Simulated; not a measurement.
# MoS: magnetic order and moments, part 3 of 3

The task, for MoS: find which magnetic order is lowest.

DFT PBE+U, scalar-relativistic, plane waves, PAW. Earlier steps stand in the parts before.

## Step 4: Relaxing from the start: antiferromagnetic, doubled cell, propagation vector (0, 1/2, 1/2)

File input.yaml:

```yaml
crystal:
  lattice:
    - [0.0, 2.7373208141, 2.7373208141]
    - [5.4746416283, 2.7373208141, 2.7373208141]
    - [5.4746416283, 5.4746416283, 0.0]
  atoms:
    - { symbol: Mo, position: [1.0, 0.0, 0.0], spin: 2.0 }
    - { symbol: S, position: [0.5, 0.5, 0.0] }
    - { symbol: Mo, position: [1.0, 0.0, 0.5], spin: -2.0 }
    - { symbol: S, position: [0.5, 0.5, 0.5] }
basis:
  ecutwfc: 420
kpoints:
  mp_grid: { grid: [14, 14, 7] }
hamiltonian:
  xc: pbe
  hubbard: { sites: [{ species: Mo, l: d, u_eff: 4.38 }] }
scf:
  occupations: { method: gaussian, width: 0.1 }
output:
  forces: true
  stress: true
  eigenvalues: true
  populations: true
magnetization:
  spin_polarized: true
relax:
  adjacent_minimum: "off"
  f_tol: 0.01
  max_steps: 60
  cell: { stress_tol: 0.05 }
```

Started as:

```
> dft run input.yaml --threads 1 --pin off --max-ram 2560MiB --backend cpu --events-out ev --progress --plain --runs-dir out
```

The log of the run:

```text
Warning: RAYON_NUM_THREADS=1 ignored (pool sized by the plan → 1); use --threads N
Mo: projections on atomic orbitals take those of the free atom [Ar 3d10] 4s2 4p6 4d5 5s1, of charge +0.00 (hamiltonian.pseudopotentials.projection_atoms); the dataset's partial waves leave at most 6.0e-6 of an orbital's norm unspanned inside its sphere
S: projections on atomic orbitals take those of the free atom [Ne] 3s2 3p4, of charge +0.00 (hamiltonian.pseudopotentials.projection_atoms); the dataset's partial waves leave at most 1.6e-7 of an orbital's norm unspanned inside its sphere
Engine: dft, x86_64-unknown-linux-gnu
Pseudopotentials: kind: paw
Pseudopotential: Mo, paw, valence charge 14, recommended cutoff 420 eV (normal), Mo.paw
Pseudopotential: S, paw, valence charge 6, recommended cutoff 420 eV (normal), S.paw
Functional definition: PBE
  parameter kappa = 0.804
  parameter beta = 0.06672455060314922
  exchange = pbe_x(kappa = kappa, mu = beta*pi^2/3)
  correlation = pbe_c(beta = beta)
Crystal: 4 atoms, lattice volume = 82.042 Å³
Basis set: ecut = 420 eV, 1611 PW (Γ), exchange–correlation on 54×90×108 points (8 copies of the dense FFT grid, shifted against one another)
Bands: 27, of which v1, the nominal top of the filled ones, is band 20 counted from 1 (19 counted from 0)
Symmetry: 16 space group operations
Space group: P4/mmm (ITA 123), of the structure as read, at distance tolerance 4.3e-5 Å
Magnetic group: BNS 123.350 (UNI 1010), of the structure as read, at distance tolerance 4.3e-5 Å
k-points: 144 of 1372
Non-local potential: Mo, projectors of the file, l = 0: 3, l = 1: 2, l = 2: 2, l = 3: 1
Non-local potential: S, projectors of the file, l = 0: 2, l = 1: 2, l = 2: 2
PAW form: soft (Blöchl's): semilocal exchange-correlation on the pseudo side does not see the compensation charge
PAW one-centre angular grid: Mo, 590 points (default); XC on 64 Gauss nodes
PAW one-centre angular grid: S, 110 points (default); XC on 64 Gauss nodes
Initial density: superposition of atomic densities (chi_scale 0.1, normalization cell)
Starting moments: Σ|m| = 4 μB on 2 of 4 sites
Starting magnetic order: antiferromagnet; a translation exchanges its spin sublattices: spin-degenerate at every k-point
Initial wavefunctions: pseudopotential atomic-orbital guess
Functional: x = pbe(κ = 0.804, μ = 0.2195149727645171), c = pbe(β = 0.06672455060314922)
SCF iter   1: F=—  HF=-11707.713250 eV  |F-HF|=—  |Δ(HF+E_count)|=         —  Δρ=4.71e-2 (↑4.71e-2 ↓4.71e-2)  dr2=5.29e0  dr2_m=1.05e0  M=0.000 μB ∫|m|=6.772 μB  β_m=1.00  ethr=3.10e-3  ⟨swp⟩=5.1  Hψ=15773  notcnv=0
preconditioner: auto → Kerker (q_TF=auto, 2.420 Å⁻¹)  [metal: Δε(μ)=0.033 eV  Ē_g=7.652 eV  σ=0.100 eV  W_gap=0.18  n_scr=20 (ndim 8)  ℏωp=20.1 eV  f_vac=0.000  D(μ)=2.13/eV (n_scr^D=14)]
spin=Collinear: Kerker preconditioning applied to the charge; magnetization (m = ρ↑ − ρ↓) channel mixes plain (no charge-response kernel on spin).
SCF iter   2: F=—  HF=-11708.767374 eV  |F-HF|=—  |Δ(HF+E_count)|=    1.05e0  Δρ=2.04e-2 (↑2.04e-2 ↓2.04e-2)  dr2=1.80e0  dr2_m=9.84e-2  M=0.000 μB ∫|m|=7.671 μB  β_m=1.00  ethr=3.10e-3  ⟨swp⟩=2.5  Hψ=7800  notcnv=0  defer=224
SCF iter   3: F=—  HF=-11709.033869 eV  |F-HF|=—  |Δ(HF+E_count)|=   2.66e-1  Δρ=8.81e-3 (↑8.81e-3 ↓8.81e-3)  dr2=9.24e-2  dr2_m=2.94e-2  M=0.000 μB ∫|m|=8.015 μB  β_m=1.00  ethr=3.10e-3  ⟨swp⟩=2.2  Hψ=7033  notcnv=0  defer=228
SCF iter   4: F=—  HF=-11709.393605 eV  |F-HF|=—  |Δ(HF+E_count)|=   3.60e-1  Δρ=4.25e-3 (↑4.25e-3 ↓4.25e-3)  dr2=3.09e-2  dr2_m=3.31e-3  M=0.000 μB ∫|m|=8.145 μB  β_m=1.00  ethr=2.31e-4  ⟨swp⟩=2.6  Hψ=6479  notcnv=0  defer=220
SCF iter   5: F=—  HF=-11709.587230 eV  |F-HF|=—  |Δ(HF+E_count)|=   1.94e-1  Δρ=1.11e-3 (↑1.11e-3 ↓1.11e-3)  dr2=1.92e-3  dr2_m=2.99e-4  M=0.000 μB ∫|m|=8.196 μB  β_m=0.30  ethr=7.72e-5  ⟨swp⟩=2.1  Hψ=7286  notcnv=0  defer=223
Mixer restart at iter 5: flushing history
spin-set hold released at iteration 5 (site moments contracting): the magnetisation degrees of freedom join the quasi-Newton model from the next iteration; the mixer history was flushed
SCF iter   6: F=—  HF=-11709.691620 eV  |F-HF|=—  |Δ(HF+E_count)|=   1.04e-1  Δρ=1.11e-3 (↑1.11e-3 ↓1.11e-3)  dr2=1.75e-3  dr2_m=4.87e-4  M=0.000 μB ∫|m|=8.227 μB  β_m=0.65  ethr=4.80e-6  ⟨swp⟩=2.0  Hψ=4951  notcnv=0  defer=223
SCF iter   7: F=—  HF=-11709.803804 eV  |F-HF|=—  |Δ(HF+E_count)|=         —  Δρ=5.83e-4 (↑5.83e-4 ↓5.83e-4)  dr2=5.35e-4  dr2_m=1.76e-4  M=0.000 μB ∫|m|=8.314 μB  β_m=0.65  ethr=4.39e-6  ⟨swp⟩=2.5  Hψ=7611  notcnv=0  defer=219
Mixer restart at iter 7: flushing history
SCF iter   8: F=—  HF=-11709.804065 eV  |F-HF|=—  |Δ(HF+E_count)|=   2.62e-4  Δρ=2.92e-4 (↑2.92e-4 ↓2.92e-4)  dr2=1.82e-4  dr2_m=3.62e-5  M=0.000 μB ∫|m|=8.320 μB  β_m=0.82  ethr=1.34e-6  ⟨swp⟩=2.2  Hψ=6413  notcnv=0  defer=215
SCF iter   9: F=—  HF=-11709.804193 eV  |F-HF|=—  |Δ(HF+E_count)|=   1.27e-4  Δρ=4.96e-5 (↑4.96e-5 ↓4.96e-5)  dr2=8.29e-6  dr2_m=3.24e-7  M=0.000 μB ∫|m|=8.328 μB  β_m=0.91  ethr=4.55e-7  ⟨swp⟩=2.0  Hψ=5374  notcnv=0  defer=215
SCF iter  10: F=—  HF=-11709.804201 eV  |F-HF|=—  |Δ(HF+E_count)|=   8.18e-6  Δρ=1.40e-5 (↑1.40e-5 ↓1.40e-5)  dr2=4.94e-7  dr2_m=3.76e-8  M=0.000 μB ∫|m|=8.328 μB  β_m=0.96  ethr=2.07e-8  ⟨swp⟩=2.0  Hψ=5358  notcnv=0  defer=217
iter 11 did not close the SCF: its close was put off until two iterations running show no level that it waits for move by more than its bar (scf_convergence_deferred on its scf_iter line)
SCF iter  11: F=-11709.804202 eV  HF=-11709.804202 eV  |F-HF|=2.20e-8  |Δ(HF+E_count)|=   9.22e-7  Δρ=2.83e-6 (↑2.83e-6 ↓2.83e-6)  dr2=7.26e-9  dr2_m=3.66e-9  M=0.000 μB ∫|m|=8.328 μB  β_m=0.98  ethr=2.50e-10  ⟨swp⟩=9.7  Hψ=17228  notcnv=0
iter 12 did not close the SCF: its close was put off until two iterations running show no level that it waits for move by more than its bar (scf_convergence_deferred on its scf_iter line)
SCF iter  12: F=-11709.804202 eV  HF=-11709.804202 eV  |F-HF|=1.66e-10  |Δ(HF+E_count)|=   2.76e-8  Δρ=4.75e-7 (↑4.75e-7 ↓4.75e-7)  dr2=4.10e-10  dr2_m=6.42e-11  M=0.000 μB ∫|m|=8.328 μB  β_m=0.99  ethr=1.81e-11  ⟨swp⟩=2.0  Hψ=11406  notcnv=0
SCF iter  13: F=-11709.804202 eV  HF=-11709.804202 eV  |F-HF|=1.46e-11  |Δ(HF+E_count)|=  4.53e-10  Δρ=2.01e-7 (↑2.01e-7 ↓2.01e-7)  dr2=6.25e-11  dr2_m=1.35e-11  M=0.000 μB ∫|m|=8.328 μB  ethr=1.02e-12  ⟨swp⟩=1.0  Hψ=10646  notcnv=0
SCF 1 converged in 13 iterations: F = -11709.804202 eV  dr2 = 6.25e-11
relax step   1: F+E_penalty+E_count = -11709.80420165 eV  Δ(F+E_penalty+E_count) = +0.000e0 eV  max|allowed force component| = 1.331e-29 eV/Å  Δτ_max = 0.0000 Å  P = -2.133 GPa  Ω = 82.042 Å³  (13 SCF iters, dr2 threshold 1.00e-7 eV, accepted)
Crystal: 4 atoms, lattice volume = 78.394 Å³
Basis set: ecut = 420 eV, 1513 PW (Γ), exchange–correlation on 54×90×108 points (8 copies of the dense FFT grid, shifted against one another)
Initial density: handed on by an earlier stage of this run
Starting moments: Σ|m| = 4 μB on 2 of 4 sites; this step starts from the density that it was given
Initial wavefunctions: those handed on with the density
iter 1 solved again at ethr=1.23e-5 eV; its pass at ethr=3.10e-3 eV (dr2=4.90e-3 eV) is discarded
SCF iter   1: F=—  HF=-11709.810723 eV  |F-HF|=—  |Δ(HF+E_count)|=         —  Δρ=2.20e-3 (↑2.20e-3 ↓2.20e-3)  dr2=4.33e-3  dr2_m=2.91e-3  M=0.000 μB ∫|m|=8.171 μB  β_m=0.30  ethr=1.23e-5  ⟨swp⟩=1.2  Hψ=19228  notcnv=0
preconditioner: auto → Kerker (q_TF=auto, 2.439 Å⁻¹)  [metal: Δε(μ)=0.018 eV  Ē_g=8.673 eV  σ=0.100 eV  W_gap=0.10  n_scr=20 (ndim 8)  ℏωp=20.5 eV  f_vac=0.000  D(μ)=1.28/eV (n_scr^D=6)]
spin=Collinear: Kerker preconditioning applied to the charge; magnetization (m = ρ↑ − ρ↓) channel mixes plain (no charge-response kernel on spin).
SCF iter   2: F=—  HF=-11709.813219 eV  |F-HF|=—  |Δ(HF+E_count)|=   2.50e-3  Δρ=1.58e-3 (↑1.58e-3 ↓1.58e-3)  dr2=2.01e-3  dr2_m=1.52e-3  M=0.000 μB ∫|m|=8.174 μB  β_m=0.65  ethr=1.08e-5  ⟨swp⟩=1.2  Hψ=3911  notcnv=0
SCF iter   3: F=—  HF=-11709.816597 eV  |F-HF|=—  |Δ(HF+E_count)|=   3.38e-3  Δρ=1.79e-4 (↑1.79e-4 ↓1.79e-4)  dr2=4.23e-5  dr2_m=8.51e-6  M=0.000 μB ∫|m|=8.180 μB  β_m=0.82  ethr=5.02e-6  ⟨swp⟩=2.0  Hψ=6063  notcnv=0
SCF iter   4: F=—  HF=-11709.816659 eV  |F-HF|=—  |Δ(HF+E_count)|=   6.27e-5  Δρ=4.70e-5 (↑4.70e-5 ↓4.70e-5)  dr2=3.49e-6  dr2_m=5.32e-7  M=0.000 μB ∫|m|=8.180 μB  β_m=0.91  ethr=1.06e-7  ⟨swp⟩=2.0  Hψ=6598  notcnv=0
SCF iter   5: F=—  HF=-11709.816665 eV  |F-HF|=—  |Δ(HF+E_count)|=   6.08e-6  Δρ=2.08e-5 (↑2.08e-5 ↓2.08e-5)  dr2=5.70e-7  dr2_m=1.46e-7  M=0.000 μB ∫|m|=8.180 μB  β_m=0.96  ethr=1.00e-9  ⟨swp⟩=6.1  Hψ=16792  notcnv=0
SCF iter   6: F=-11709.816666 eV  HF=-11709.816666 eV  |F-HF|=2.76e-8  |Δ(HF+E_count)|=   1.09e-6  Δρ=5.98e-6 (↑5.98e-6 ↓5.98e-6)  dr2=4.03e-8  dr2_m=1.16e-8  M=0.000 μB ∫|m|=8.180 μB  ethr=1.00e-9  ⟨swp⟩=5.0  Hψ=14689  notcnv=0
SCF 2 converged in 6 iterations: F = -11709.816666 eV  dr2 = 4.03e-8
relax step   2: F+E_penalty+E_count = -11709.81666642 eV  Δ(F+E_penalty+E_count) = -1.246e-2 eV  max|allowed force component| = 5.325e-30 eV/Å  Δτ_max = 0.0000 Å  P = +1.318 GPa  Ω = 78.394 Å³  energy of the carried Pulay correction = +5.712e-4 eV  (6 SCF iters, dr2 threshold 4.00e-7 eV, accepted)
Crystal: 4 atoms, lattice volume = 79.730 Å³
Basis set: ecut = 420 eV, 1531 PW (Γ), exchange–correlation on 54×90×108 points (8 copies of the dense FFT grid, shifted against one another)
iter 1 solved again at ethr=1.56e-6 eV; its pass at ethr=3.10e-3 eV (dr2=6.26e-4 eV) is discarded
SCF iter   1: F=—  HF=-11709.820805 eV  |F-HF|=—  |Δ(HF+E_count)|=         —  Δρ=8.27e-4 (↑8.27e-4 ↓8.27e-4)  dr2=6.36e-4  dr2_m=4.17e-4  M=0.000 μB ∫|m|=8.239 μB  β_m=0.30  ethr=1.56e-6  ⟨swp⟩=1.0  Hψ=19007  notcnv=0
preconditioner: auto → Kerker (q_TF=auto, 2.432 Å⁻¹)  [metal: Δε(μ)=0.024 eV  Ē_g=8.593 eV  σ=0.100 eV  W_gap=0.13  n_scr=20 (ndim 8)  ℏωp=20.4 eV  f_vac=0.000  D(μ)=1.33/eV (n_scr^D=6)]
spin=Collinear: Kerker preconditioning applied to the charge; magnetization (m = ρ↑ − ρ↓) channel mixes plain (no charge-response kernel on spin).
SCF iter   2: F=—  HF=-11709.821162 eV  |F-HF|=—  |Δ(HF+E_count)|=   3.57e-4  Δρ=5.96e-4 (↑5.96e-4 ↓5.96e-4)  dr2=2.94e-4  dr2_m=2.18e-4  M=0.000 μB ∫|m|=8.238 μB  β_m=0.65  ethr=1.56e-6  ⟨swp⟩=1.2  Hψ=3921  notcnv=0
SCF iter   3: F=—  HF=-11709.821644 eV  |F-HF|=—  |Δ(HF+E_count)|=   4.83e-4  Δρ=6.36e-5 (↑6.36e-5 ↓6.36e-5)  dr2=5.92e-6  dr2_m=1.01e-6  M=0.000 μB ∫|m|=8.236 μB  β_m=0.82  ethr=7.34e-7  ⟨swp⟩=2.0  Hψ=6062  notcnv=0
SCF iter   4: F=—  HF=-11709.821652 eV  |F-HF|=—  |Δ(HF+E_count)|=   7.82e-6  Δρ=1.46e-5 (↑1.46e-5 ↓1.46e-5)  dr2=5.27e-7  dr2_m=2.23e-8  M=0.000 μB ∫|m|=8.236 μB  β_m=0.91  ethr=1.48e-8  ⟨swp⟩=2.0  Hψ=6542  notcnv=0
SCF iter   5: F=-11709.821653 eV  HF=-11709.821653 eV  |F-HF|=4.47e-8  |Δ(HF+E_count)|=   4.69e-7  Δρ=5.08e-6 (↑5.08e-6 ↓5.08e-6)  dr2=7.35e-8  dr2_m=5.65e-9  M=0.000 μB ∫|m|=8.236 μB  ethr=1.00e-9  ⟨swp⟩=5.1  Hψ=14112  notcnv=0
SCF 3 converged in 5 iterations: F = -11709.821653 eV  dr2 = 7.35e-8
relax step   3: F+E_penalty+E_count = -11709.82165280 eV  Δ(F+E_penalty+E_count) = -4.986e-3 eV  max|allowed force component| = 8.086e-30 eV/Å  Δτ_max = 0.0000 Å  P = -0.047 GPa  Ω = 79.730 Å³  energy of the carried Pulay correction = +3.590e-4 eV  (5 SCF iters, dr2 threshold 4.00e-7 eV, accepted)
[... 10 lines left out ...]
relax step   4: F+E_penalty+E_count = -11709.82175639 eV  Δ(F+E_penalty+E_count) = -1.036e-4 eV  max|allowed force component| = 8.807e-30 eV/Å  Δτ_max = 0.0000 Å  P = +0.001 GPa  Ω = 79.684 Å³  energy of the carried Pulay correction = +3.662e-4 eV  (5 SCF iters, dr2 threshold 1.14e-7 eV, accepted)
Initial wavefunctions: pseudopotential atomic-orbital guess (no wavefunctions were taken with the density)
iter 1 solved again at ethr=1.29e-8 eV; its pass at ethr=3.10e-3 eV (dr2=5.16e-6 eV) is discarded
SCF iter   1: F=—  HF=-11709.821380 eV  |F-HF|=—  |Δ(HF+E_count)|=         —  Δρ=2.40e-5 (↑2.40e-5 ↓2.40e-5)  dr2=2.05e-7  dr2_m=1.10e-7  M=0.000 μB ∫|m|=8.234 μB  β_m=0.30  ethr=1.29e-8  ⟨swp⟩=4.0  Hψ=27513  notcnv=0
preconditioner: auto → Kerker (q_TF=auto, 2.432 Å⁻¹)  [metal: Δε(μ)=0.036 eV  Ē_g=8.603 eV  σ=0.100 eV  W_gap=0.20  n_scr=20 (ndim 8)  ℏωp=20.4 eV  f_vac=0.000  D(μ)=1.35/eV (n_scr^D=6)]
spin=Collinear: Kerker preconditioning applied to the charge; magnetization (m = ρ↑ − ρ↓) channel mixes plain (no charge-response kernel on spin).
SCF iter   2: F=—  HF=-11709.821381 eV  |F-HF|=—  |Δ(HF+E_count)|=   6.82e-7  Δρ=1.71e-5 (↑1.71e-5 ↓1.71e-5)  dr2=1.03e-7  dr2_m=5.54e-8  M=0.000 μB ∫|m|=8.234 μB  β_m=0.65  ethr=5.13e-10  ⟨swp⟩=1.7  Hψ=4569  notcnv=0
SCF iter   3: F=—  HF=-11709.821381 eV  |F-HF|=—  |Δ(HF+E_count)|=   1.57e-7  Δρ=7.87e-7 (↑7.87e-7 ↓7.87e-7)  dr2=8.26e-10  dr2_m=1.01e-10  M=0.000 μB ∫|m|=8.234 μB  β_m=0.76  ethr=2.58e-10  ⟨swp⟩=2.0  Hψ=6726  notcnv=0
SCF iter   4: F=—  HF=-11709.821381 eV  |F-HF|=—  |Δ(HF+E_count)|=  7.62e-10  Δρ=3.27e-7 (↑3.27e-7 ↓3.27e-7)  dr2=1.55e-10  dr2_m=2.88e-11  M=0.000 μB ∫|m|=8.234 μB  β_m=0.88  ethr=2.07e-12  ⟨swp⟩=2.6  Hψ=6230  notcnv=0
SCF iter   5: F=-11709.821381 eV  HF=-11709.821381 eV  |F-HF|=1.46e-11  |Δ(HF+E_count)|=  2.56e-10  Δρ=1.35e-7 (↑1.35e-7 ↓1.35e-7)  dr2=2.08e-11  dr2_m=6.72e-12  M=0.000 μB ∫|m|=8.234 μB  ethr=1.00e-12  ⟨swp⟩=4.2  Hψ=12185  notcnv=0
SCF 5 converged in 5 iterations: F = -11709.821381 eV  dr2 = 2.08e-11
relax step   5: F+E_penalty+E_count = -11709.82138071 eV  Δ(F+E_penalty+E_count) = +3.757e-4 eV  max|allowed force component| = 1.260e-29 eV/Å  Δτ_max = 0.0000 Å  P = +0.001 GPa  Ω = 79.684 Å³  stress off target by 2.11e-2 GPa  SCF on the basis re-selected at this cell (its energy is not comparable with the rows above)  (5 SCF iters)
basis re-selected at this cell: Δ(F+E_penalty+E_count) = +3.757e-4 eV, ΔP = +0.001 GPa vs the last step (what re-selecting the basis moved, of the pressure what is left beyond the Pulay correction that the steps carried, after the strain that the cell walked since its last selection, with what the two solves' SCF thresholds leave and, on support functions, any second-order correction that the steps lacked; it is no measure of the basis error at this ecutwfc). This SCF's stress stands 2.11e-2 GPa from its target on what of the cell is left free (relax.cell.stress_tol is 5.00e-2 GPa) and its largest allowed force component is 1.26e-29 eV/Å (relax.f_tol is 1.00e-2 eV/Å): within both
SCF converged after 5 iterations
Magnetization: 0.0000 μB (20.0000 up, 20.0000 down)
Absolute magnetization: 8.2305 μB (∫|ρ↑−ρ↓|, with the PAW one-centre terms)
Spin contamination: 4.0459 ħ² per cell (⟨S²⟩ above its minimum at these occupations)
Per-site moments (μB) at R_I (Å): [(3.0723010923399516, 1.1124703829776792), (0.04117370688476156, 1.1124703829776792), (-3.0723010923399516, 1.1124703829776792), (-0.04117370688476156, 1.1124703829776792)]
Free energy (F): -11709.821381 eV
Harris-Foulkes:  -11709.821381 eV  (|F-HF|=1.46e-11)
Internal energy: -11709.814623 eV  (E = F + TS)
E sigma→0 (E₀):  -11709.818002 eV
Entropy (-TS):   -0.006757 eV (-1.689 meV/atom)
Fermi energy:    11.729654 eV
--- Per-component energies (eV) ---
  E_band       = -319.849257
  E_kinetic    = 1096.620839
  E_local      = -2548.161589  (includes V_loc(G=0)·N_el)
  E_nonlocal   = 352.964466
  E_hartree    = 862.605404
  E_xc         = -558.749398
  E_vxc        = -629.402527  (∫ρ·V_xc dr)
  E_hubbard    = 3.723687  (on-site DFT+U / exact-exchange correction)
  E_vhub       = -13.942667  (the Hubbard potential's part of the band-sum identity)
  E_paw        = -7607.538747  (= ΣΔE_a)
  E_vpaw       = -303.138770  (= ΣTr[D̂ρ^β])
  E_aug_tail   = 0.000096  (compensation charges beyond the density's cutoff)
  E_ewald      = -3311.279381
  E_smearing   = -0.006757  (= −TS)
  E_closure    = 0.000000  (closes the sum)
  Σ components = -11709.821381   (vs F -11709.821381, Δ=0.00e0)
--- Forces (eV/Å), atoms counted from 1 ---
  atom   1  Mo     0.00000000    -0.00000000     0.00000000
  atom   2  S      0.00000000     0.00000000    -0.00000000
  atom   3  Mo    -0.00000000    -0.00000000    -0.00000000
  atom   4  S      0.00000000    -0.00000000     0.00000000
  max |Σ_I F_I| component: 5.06e-29 eV/Å
--- Stress (GPa, compression-positive) ---
        0.021125       0.000000       0.000000
        0.000000      -0.008717      -0.000000
        0.000000      -0.000000      -0.008717
  P = ⅓ Tr σ = 0.0012 GPa (0.012 kbar)
--- Band table (eV; the first three rows and the last of 288) ---
  k-point 0 ↑: bands = ["-50.0983", "-47.8443", "-24.3324", "-24.3195", "-24.3195", "-21.8220", "-21.7994", "-21.7994", "-2.4986", "-1.5977", "6.5532", "6.7596", "8.1474", "8.1474", "8.3900", "8.3900", "9.2861", "9.4971", "9.4974", "9.4974", "9.9254", "13.1224", "13.2743", "13.9262", "14.6697", "14.9490", "15.2252"]
  k-point 1 ↑: bands = ["-50.0981", "-47.8442", "-24.3316", "-24.3258", "-24.3188", "-21.8219", "-21.8058", "-21.7987", "-2.3810", "-1.5469", "6.4730", "6.5433", "7.7743", "8.0798", "8.1782", "8.1830", "8.6619", "8.7353", "9.6596", "10.3146", "10.7838", "13.6364", "13.9178", "14.4071", "14.6943", "15.1875", "15.2063"]
  k-point 2 ↑: bands = ["-50.0983", "-47.8432", "-24.3392", "-24.3298", "-24.3173", "-21.8219", "-21.8208", "-21.7971", "-2.0769", "-1.4502", "5.8382", "6.3060", "6.9983", "7.3507", "7.9661", "8.2491", "8.3459", "8.6395", "9.9840", "10.5612", "12.4400", "14.4706", "14.5755", "15.1208", "15.1582", "15.4434", "15.6080"]
  k-point 143 ↓: bands = ["-50.0945", "-47.8428", "-24.3462", "-24.3462", "-24.3275", "-21.8276", "-21.8276", "-21.8175", "-1.6943", "-1.5101", "6.5247", "6.5247", "7.3520", "7.3520", "8.4095", "8.4121", "8.4368", "8.4368", "9.1231", "9.9817", "10.7971", "13.4698", "14.6441", "14.6441", "14.6491", "15.1753", "15.4118"]
Occupation matrices written to <dir>
--- Relaxed structure (4 steps of the walk, 4 accepted, 1 SCFs on fresh bases) ---
  F+E_penalty+E_count = -11709.82138071 eV   max|allowed force component| = 1.260e-29 eV/Å   (the final SCF, on the basis selected at the relaxed cell)
  cell:  # Å, volume = 79.6837 Å³
    - [-1.0260363793329912e-17, 2.7178309057083165, 2.717830905757961]
    - [5.393795796255414, 2.7178309057083174, 2.71783090575796]
    - [5.393795796255414, 5.435661811466277, 4.964379315580944e-11]
  atoms:
    - { symbol: Mo, position: [1.0, 1.1102230246251565e-16, -1.1102230246251565e-16] }
    - { symbol: S, position: [0.5, 0.5, 0.0] }
    - { symbol: Mo, position: [1.0, 1.1102230246251565e-16, 0.4999999999999999] }
    - { symbol: S, position: [0.5, 0.5, 0.5] }
--- Löwdin populations: 4 sites ---
  site symbol       q [e]    m [muB]
     0     Mo     13.4001     4.0107
     1      S      6.5063     0.0698
     2     Mo     13.4001    -4.0107
     3      S      6.5063    -0.0698
  spilling = 0.004680 (of n_electrons = 40.000000)
```

Wall time 2.8 min (1 thread of Intel Xeon Platinum 8259CL at 2.50GHz (Skylake/Cascade Lake), shared host); peak memory 1 GiB.

Relaxation path:

| step | energy from step 1 (eV/cell) | largest force component (eV/Å) | pressure (GPa) | volume (Å³) |
| --- | --- | --- | --- | --- |
| 1 | 0.0000 | 0.0000 | -2.13 | 82.04 |
| 2 | -0.0125 | 0.0000 | 1.32 | 78.39 |
| 3 | -0.0175 | 0.0000 | -0.05 | 79.73 |
| 4 | -0.0176 | 0.0000 | 0.00 | 79.68 |
| 5 | -0.0172 | 0.0000 | 0.00 | 79.68 |

Step 1 is the start. Step 5 repeats the geometry before it on a plane-wave basis chosen anew for that cell, so its energy need not be comparable with the rows above.

Lengths and angles in the start's conventional setting:

|  | before | after | change |
| --- | --- | --- | --- |
| a (Å) | 5.475 | 5.394 | -1.5 % |
| b (Å) | 5.475 | 5.436 | -0.7 % |
| c (Å) | 5.475 | 5.436 | -0.7 % |
| volume (Å³/atom) | 20.51 | 19.92 | -2.9 % |
| shortest distance (Å) | 2.737 | 2.697 | -1.5 % |
| space group (0.01 Å) | Fm-3m | I4/mmm | changed |

Read-out: -2927.4545 eV/atom at zero smearing, volume 19.92 Å³/atom and no gap on the mesh. Site moments in spheres: Mo +3.07, Mo -3.07 μB; cell moment 0.00 μB. The log warns that the count of filled bands differs between k-points.

## Step 5: Which state is lowest after relaxing

Each order was relaxed in cell and atoms. A propagation vector, in units of the reciprocal vectors, doubles the cell. Energies are extrapolated to zero smearing. The moments by site are integrated in spheres around the atoms, sized by the neighbour distance.

```csv
start,ends,energy above the lowest (meV/atom),site moments (μB),gap on the mesh (eV),volume (Å³/atom),CPU time
"antiferromagnetic, doubled cell, propagation vector (0, 1/2, 1/2)",antiferromagnetic,0.00,"Mo +3.07, Mo -3.07",metal,19.92,2.8 min
ferromagnetic,ferromagnetic,57.0,"Mo +3.20, S -0.12",metal,20.51,22 s
no spin,non-magnetic (imposed),1214,none,metal,15.76,42 s
```

## Step 6: What came out

What follows sums up all 3 parts.

| quantity | value |
| --- | --- |
| lowest state after relaxing | antiferromagnetic; moments Mo +3.07, Mo -3.07 μB; metal |

**Reading.** The lowest state after relaxing is antiferromagnetic, with site moments Mo +3.07, Mo -3.07 μB; the best ferromagnetic state lies 57.0 meV/atom higher. Only the few starts in the table were relaxed. The magnetic cell is +26.4 % in volume against the non-magnetic one. Only these starts were tried, so a lower state is not ruled out. The magnetic state reached may not be the lowest one.
